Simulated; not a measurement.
# TlZn3Mo3: a trial structure relaxed

Where does TlZn3Mo3 go from the start given, Ca3PCl3 type (Pm-3m, No. 221)?

Computed with an electronic-structure code (DFT PBE, scalar-relativistic, plane waves, PAW, unless a step's input says otherwise).

**1. Starting point**

It takes space group Pm-3m (No. 221, cubic). Conventional cell: a = 4.958 Å, b = 4.958 Å, c = 4.958 Å, α = 90.00°, β = 90.00°, γ = 90.00°. Zn (site symmetry 4/mmm) is surrounded by 2 Tl at 2.48 Å and 4 Mo at 2.48 Å. Around Tl (site symmetry m-3m) lie 6 Zn at 2.48 Å. Mo (site symmetry 4/mmm) is surrounded by 4 Zn at 2.48 Å.

As a file:

```cif
data_structure
_symmetry_space_group_name_H-M 'P 1'
_symmetry_Int_Tables_number 1
_cell_length_a 4.9585
_cell_length_b 4.9585
_cell_length_c 4.9585
_cell_angle_alpha 90.000
_cell_angle_beta 90.000
_cell_angle_gamma 90.000
_cell_volume 121.91
loop_
_atom_site_label
_atom_site_type_symbol
_atom_site_fract_x
_atom_site_fract_y
_atom_site_fract_z
_atom_site_occupancy
Zn1 Zn 0.50000 0.00000 0.00000 1
Zn2 Zn 0.00000 0.50000 0.00000 1
Zn3 Zn 0.00000 0.00000 0.50000 1
Tl1 Tl 0.00000 0.00000 0.00000 1
Mo1 Mo 0.00000 0.50000 0.50000 1
Mo2 Mo 0.50000 0.00000 0.50000 1
Mo3 Mo 0.50000 0.50000 0.00000 1
```

**2. A first look at the start**

input.yaml

```yaml
crystal:
  lattice:
    - [4.9584548912, 0.0, 0.0]
    - [0.0, 4.9584548912, 0.0]
    - [0.0, 0.0, 4.9584548912]
  atoms:
    - { symbol: Zn, position: [0.5, 0.0, 0.0] }
    - { symbol: Zn, position: [0.0, 0.5, 0.0] }
    - { symbol: Zn, position: [0.0, 0.0, 0.5] }
    - { symbol: Tl, position: [0.0, 0.0, 0.0] }
    - { symbol: Mo, position: [0.0, 0.5, 0.5] }
    - { symbol: Mo, position: [0.5, 0.0, 0.5] }
    - { symbol: Mo, position: [0.5, 0.5, 0.0] }
basis:
  ecutwfc: 420
kpoints:
  mp_grid: { grid: [4, 4, 4] }
hamiltonian:
  xc: pbe
scf:
  occupations: { method: gaussian, width: 0.1 }
  lower_state_search: "off"
output:
  forces: true
  stress: true
  eigenvalues: true
```

Run with:

```console
> dft run input.yaml --threads 1 --pin off --max-ram 2560MiB --backend cpu --events-out ev --progress --plain --runs-dir out
```

Output, shortened:

```text
[...]
SCF converged after 8 iterations
Free energy (F): -36257.838625 eV
[...]
E sigma→0 (E₀):  -36257.815487 eV
Entropy (-TS):   -0.046276 eV (-6.611 meV/atom)
Fermi energy:    14.288650 eV
[...]
--- Forces (eV/Å), atoms counted from 1 ---
  atom   1  Zn     0.00000000    -0.00000000     0.00000000
  atom   2  Zn     0.00000000     0.00000000    -0.00000000
  atom   3  Zn     0.00000000     0.00000000     0.00000000
  atom   4  Tl    -0.00000000     0.00000000    -0.00000000
  atom   5  Mo     0.00000000    -0.00000000     0.00000000
  atom   6  Mo     0.00000000    -0.00000000     0.00000000
  atom   7  Mo     0.00000000    -0.00000000     0.00000000
[...]
--- Stress (GPa, compression-positive) ---
       13.093266      -0.000000       0.000000
        0.000000      13.093266       0.000000
        0.000000       0.000000      13.093266
  P = ⅓ Tr σ = 13.0933 GPa (130.933 kbar)
--- Band table (eV; the first three rows and the last of 10) ---
[...]
```

Run time: 4.4 s. Hardware: 1 thread of Intel Xeon Platinum 8375C at 2.90GHz (Ice Lake), shared host; peak memory 0.48 GiB.

Read-out: pressure 13.1 GPa, largest force 0.00 eV/Å, gap on this mesh none (metal). With stress or forces this large, a rough relaxation on a coarse mesh goes ahead of the careful one.

**3. Coarse relaxation**

Edit input.yaml of step 2 so:

```diff
@@ -26 +26,6 @@
   eigenvalues: true
+relax:
+  adjacent_minimum: "off"
+  f_tol: 0.04
+  max_steps: 70
+  cell: { stress_tol: 0.4 }
```

Run with:

```console
> dft run input.yaml --threads 1 --pin off --max-ram 2560MiB --backend cpu --events-out ev --progress --plain --runs-dir out
```

Output, shortened:

```text
Warning: RAYON_NUM_THREADS=1 ignored (pool sized by the plan → 1); use --threads N
[...]
Pseudopotentials: kind: paw
Pseudopotential: Zn, paw, valence charge 12, recommended cutoff 420 eV (normal), Zn.paw
Pseudopotential: Tl, paw, valence charge 13, recommended cutoff 420 eV (normal), Tl.paw
Pseudopotential: Mo, paw, valence charge 14, recommended cutoff 420 eV (normal), Mo.paw
Functional definition: PBE
[...]
Crystal: 7 atoms, lattice volume = 121.910 Å³
Basis set: ecut = 420 eV, 2373 PW (Γ), exchange–correlation on 72×72×72 points (8 copies of the dense FFT grid, shifted against one another)
Bands: 55, of which v1, the nominal top of the filled ones, is band 46 counted from 1 (45 counted from 0)
Symmetry: 48 space group operations
Space group: Pm-3m (ITA 221), of the structure as read, at distance tolerance 5.0e-5 Å
k-points: 10 of 64
[...]
  P = ⅓ Tr σ = -0.1337 GPa (-1.337 kbar)
--- Band table (eV; the first three rows and the last of 10) ---
[...]
--- Relaxed structure (2 steps of the walk, 2 accepted, 1 SCFs on fresh bases) ---
  F+E_penalty+E_count = -36258.34789827 eV   max|allowed force component| = 5.250e-30 eV/Å   (the final SCF, on the basis selected at the relaxed cell)
  cell:  # Å, volume = 136.2614 Å³
    - [5.145855434595387, 1.6691392851356043e-33, 1.5407439555097887e-33]
    - [1.6691392851356043e-33, 5.145855434595387, 0.0]
    - [-5.135813185032629e-34, 0.0, 5.145855434595387]
  atoms:
    - { symbol: Zn, position: [0.5, -2.0954475327122814e-48, -4.2122771831053003e-48] }
    - { symbol: Zn, position: [-1.3372376397533273e-46, 0.5, -4.2054745231478214e-48] }
    - { symbol: Zn, position: [-1.3079441385307169e-46, 2.733558440046084e-47, 0.5] }
    - { symbol: Tl, position: [-4.836295701619994e-47, 9.67259140323999e-48, -3.9531460517589526e-47] }
    - { symbol: Mo, position: [-4.8355659134988e-47, 0.5, 0.5] }
    - { symbol: Mo, position: [0.5, -7.975529894915112e-48, 0.5] }
    - { symbol: Mo, position: [0.5, 0.5, 6.645562175173235e-47] }
```

It took 12 s on 1 thread of Intel Xeon Platinum 8375C at 2.90GHz (Ice Lake), shared host; peak memory 0.5 GiB.

Step by step:

```
step  E - E(step 1) (eV/cell)  largest force component (eV/Å)  pressure (GPa)  volume (Å³)
   1                   0.0000                          0.0000           13.09       121.91
   2                  -0.5013                          0.0000           -0.13       136.26
   3                  -0.5093                          0.0000           -0.13       136.26
```

Step 1 is the start. Step 3 repeats the geometry before it on a plane-wave basis chosen anew for that cell, so its energy need not be comparable with the rows above.

|  | before | after | change |
| --- | --- | --- | --- |
| a (Å) | 4.958 | 5.146 | +3.8 % |
| b (Å) | 4.958 | 5.146 | +3.8 % |
| c (Å) | 4.958 | 5.146 | +3.8 % |
| volume (Å³/atom) | 17.42 | 19.47 | +11.8 % |
| shortest distance (Å) | 2.479 | 2.573 | +3.8 % |
| space group (0.01 Å) | Pm-3m | Pm-3m | same |

The run keeps the 48 symmetry operations of the start, so it could not have lowered the symmetry.

**4. The relaxation**

input.yaml

```yaml
crystal:
  lattice:
    - [5.1458554346, 0.0, 0.0]
    - [0.0, 5.1458554346, 0.0]
    - [0.0, 0.0, 5.1458554346]
  atoms:
    - { symbol: Zn, position: [0.5, 0.0, 0.0] }
    - { symbol: Zn, position: [0.0, 0.5, 0.0] }
    - { symbol: Zn, position: [0.0, 0.0, 0.5] }
    - { symbol: Tl, position: [0.0, 0.0, 0.0] }
    - { symbol: Mo, position: [0.0, 0.5, 0.5] }
    - { symbol: Mo, position: [0.5, 0.0, 0.5] }
    - { symbol: Mo, position: [0.5, 0.5, 0.0] }
basis:
  ecutwfc: 420
kpoints:
  mp_grid: { grid: [8, 8, 8] }
hamiltonian:
  xc: pbe
scf:
  occupations: { method: gaussian, width: 0.1 }
output:
  forces: true
  stress: true
  eigenvalues: true
relax:
  adjacent_minimum: "off"
  f_tol: 0.01
  max_steps: 80
  cell: { stress_tol: 0.05 }
```

Run with:

```console
> dft run input.yaml --threads 1 --pin off --max-ram 2560MiB --backend cpu --events-out ev --progress --plain --runs-dir out
```

Output, shortened:

```text
Warning: RAYON_NUM_THREADS=1 ignored (pool sized by the plan → 1); use --threads N
[...]
[... 5 set-up lines as earlier in the session ...]
[...]
Crystal: 7 atoms, lattice volume = 136.261 Å³
Basis set: ecut = 420 eV, 2601 PW (Γ), exchange–correlation on 72×72×72 points (8 copies of the dense FFT grid, shifted against one another)
Bands: 55, of which v1, the nominal top of the filled ones, is band 46 counted from 1 (45 counted from 0)
[... 1 set-up line as earlier in the session ...]
Space group: Pm-3m (ITA 221), of the structure as read, at distance tolerance 5.1e-5 Å
k-points: 35 of 512
[...]
  P = ⅓ Tr σ = 0.0459 GPa (0.459 kbar)
--- Band table (eV; the first three rows and the last of 35) ---
[...]
--- Relaxed structure (2 steps of the walk, 2 accepted, 1 SCFs on fresh bases) ---
  F+E_penalty+E_count = -36258.40137028 eV   max|allowed force component| = 9.598e-30 eV/Å   (the final SCF, on the basis selected at the relaxed cell)
  cell:  # Å, volume = 135.8746 Å³
    - [5.140982664138147, -5.617295671129437e-35, 1.6049416203226965e-35]
    - [8.024708101613482e-36, 5.140982664138147, 0.0]
    - [1.6049416203226965e-35, 0.0, 5.140982664138147]
  atoms:
    - { symbol: Zn, position: [0.5, -2.1578565886929342e-47, -4.052579491677292e-49] }
    - { symbol: Zn, position: [-1.6573981015076086e-46, 0.5, 2.4313923293191266e-48] }
    - { symbol: Zn, position: [-1.5864829718370874e-46, 1.10425734956577e-47, 0.5] }
    - { symbol: Tl, position: [-5.713771973899948e-46, -8.813797193781835e-48, 1.0941265481936071e-47] }
    - { symbol: Mo, position: [1.6614540219551735e-46, 0.5, 0.5] }
    - { symbol: Mo, position: [0.5, -5.97630189176615e-48, 0.5] }
    - { symbol: Mo, position: [0.5, 0.5, -4.052579491677292e-49] }
```

It took 38 s on 1 thread of Intel Xeon Platinum 8375C at 2.90GHz (Ice Lake), shared host; peak memory 0.59 GiB.

The steps of the relaxation:

```csv
step,energy from step 1 (eV/cell),largest force component (eV/Å),pressure (GPa),volume (Å³)
1,0.0000,0.0000,-0.21,136.26
2,-0.0004,0.0000,0.05,135.87
3,-0.0002,0.0000,0.05,135.87
```

Step 1 is the start. Step 3 repeats the geometry before it on a plane-wave basis chosen anew for that cell, so its energy need not be comparable with the rows above.

|  | before | after | change |
| --- | --- | --- | --- |
| a (Å) | 5.146 | 5.141 | -0.1 % |
| b (Å) | 5.146 | 5.141 | -0.1 % |
| c (Å) | 5.146 | 5.141 | -0.1 % |
| volume (Å³/atom) | 19.47 | 19.41 | -0.3 % |
| shortest distance (Å) | 2.573 | 2.570 | -0.1 % |
| space group (0.01 Å) | Pm-3m | Pm-3m | same |

Forces and stress were held to the start's 48 operations: a distortion of lower symmetry was not tested.

**5. Changed: ecutwfc 550 eV, mp_grid.shift [0.5, 0.5, 0.5], occupations.method cold, occupations.width 0.025**

Edit input.yaml of step 4 so:

```diff
@@ -14,5 +14,5 @@
 basis:
-  ecutwfc: 420
+  ecutwfc: "550 eV"
 kpoints:
-  mp_grid: { grid: [8, 8, 8] }
+  mp_grid: { grid: [8, 8, 8], shift: [0.5, 0.5, 0.5] }
 hamiltonian:
@@ -20,7 +20,7 @@
 scf:
-  occupations: { method: gaussian, width: 0.1 }
+  occupations: { method: cold, width: 0.025 }
 output:
   forces: true
+  eigenvalues: true
   stress: true
-  eigenvalues: true
 relax:
```

Run with:

```console
> dft run input.yaml --threads 1 --pin off --max-ram 2560MiB --backend cpu --events-out ev --progress --plain --runs-dir out
```

Output, shortened:

```text
Warning: RAYON_NUM_THREADS=1 ignored (pool sized by the plan → 1); use --threads N
[...]
[... 5 set-up lines as earlier in the session ...]
[...]
Crystal: 7 atoms, lattice volume = 136.261 Å³
Basis set: ecut = 550 eV, 3911 PW (Γ), exchange–correlation on 80×80×80 points (8 copies of the dense FFT grid, shifted against one another)
Bands: 55, of which v1, the nominal top of the filled ones, is band 46 counted from 1 (45 counted from 0)
[... 2 set-up lines as earlier in the session ...]
k-points: 20 of 512
[...]
  F+E_penalty+E_count = -36258.37008750 eV   max|allowed force component| = 1.732e-28 eV/Å   (the final SCF, on the basis selected at the relaxed cell)
  cell:  # Å, volume = 135.7760 Å³
    - [5.139738843679442, -3.209883240645393e-35, -3.209883240645393e-35]
    - [-3.209883240645393e-35, 5.139738843679442, 0.0]
    - [-9.62964972193618e-35, 0.0, 5.139738843679442]
  atoms:
    - { symbol: Zn, position: [0.49999999999999994, 1.620898158435412e-47, -1.4588617978860727e-47] }
    - { symbol: Zn, position: [-2.441523789286794e-46, 0.49999999999999994, -2.593485151273735e-47] }
    - { symbol: Zn, position: [-2.030232073786032e-46, 1.1832776002686414e-46, 0.49999999999999994] }
    - { symbol: Tl, position: [-6.809924682367986e-46, 7.29417698795738e-47, 7.618362631866597e-47] }
    - { symbol: Mo, position: [1.3595552250825972e-46, 0.49999999999999994, 0.49999999999999994] }
    - { symbol: Mo, position: [0.49999999999999994, 2.7717839606893363e-46, 0.49999999999999994] }
    - { symbol: Mo, position: [0.49999999999999994, 0.49999999999999994, 8.10449079217706e-48] }
```

It took 30 s on 1 thread of Intel Xeon Platinum 8375C at 2.90GHz (Ice Lake), shared host; peak memory 0.6 GiB.

| run | ending | energy change | pressure (GPa) | gap (eV) | force (eV/Å) | cycles | time |
| --- | --- | --- | --- | --- | --- | --- | --- |
| step 4 | converged | 0 | 0.0 | 0.00 | 0.00 | - | 38 s |
| variant | converged | -0.4 meV/atom (σ→0) | 0.0 | 0.00 | 0.00 | 20 | 30 s |

Changing the cutoff, k-point mesh and smearing moves the energy by -0.4 meV/atom (σ→0 values), and the final volume goes from 135.87 to 135.78 Å³. More than one kind of setting changed, and this run alone doesn't tell their shares apart.

**6. Results**

Formation energies count from the elements, computed with the same settings in runs not shown here.

```
                          quantity                                                                      value
                              cell  a = 5.141 Å, b = 5.141 Å, c = 5.141 Å, α = 90.00°, β = 90.00°, γ = 90.00°
                       space group                                                            Pm-3m (No. 221)
                            volume                                                              19.41 Å³/atom
                   gap on the mesh                                                               none (metal)
formation energy from the elements                                                             +1.564 eV/atom
```

The space group stayed Pm-3m, and from the first guess the volume went from 17.42 to 19.41 Å³/atom. The formation energy of +1.56 eV/atom is positive, so the elements lie lower than this structure; another structure of the compound can lie lower. The runs treat Tl without spin-orbit coupling.
